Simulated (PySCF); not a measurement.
# NiCl3: quartet, from a trigonal pyramidal start

Computed with PySCF 2.14.0. Level: PBE0, basis Ni def2-SVP, Cl def2-SVP, no relativity, density fitting.

### Step 1. The system as given

4 atoms, charge 0, spin multiplicity 4.

Bond lengths: Ni1–Cl2 2.090 Å, Ni1–Cl3 2.090 Å, Ni1–Cl4 2.090 Å. Angles: Cl2–Ni1–Cl3 99.8°, Cl2–Ni1–Cl4 99.8°, Cl3–Ni1–Cl4 99.8°.

Coordinates in bohr (charge 0 multiplicity 4):
```
Ni    0.0000    0.0000    0.0000
Cl    3.4873    0.0000    1.8542
Cl   -1.7437    3.0200    1.8542
Cl   -1.7437   -3.0200    1.8542
```

### Step 2. Finding the electronic state

One driver script runs all steps and calls PySCF; scf.py shows how it sets up the SCF of each step. The optimiser is the driver's own. After this first run the driver tries any further starts and a stability analysis.

scf.py

```python
from pyscf import gto, scf, dft
mol = gto.M(atom='''
Ni     0.000000     0.000000     0.000000
Cl     1.845400     0.000000     0.981200
Cl    -0.922700     1.598100     0.981200
Cl    -0.922700    -1.598100     0.981200''',
    basis={'Ni': 'def2-SVP', 'Cl': 'def2-SVP'},
    charge=0, spin=3)
mf = dft.UKS(mol, xc='PBE0')
mf.grids.atom_grid = (50, 194)
aux = {'Ni': 'def2-universal-JKFIT', 'Cl': 'def2-universal-JKFIT'}
mf = mf.density_fit(auxbasis=aux)
mf.conv_tol = 1e-08
mf.diis_space = 10
mf.max_cycle = 60
mf.init_guess = 'minao'
mf.verbose = 4
mf.kernel()
```

Launch:

```console
$ OMP_NUM_THREADS=2 python axn.py task.json out
```

**Question.** How long does this step take on 2 threads of Arm Neoverse V1, shared host?

About 29 s, with a peak of 0.5 GiB.
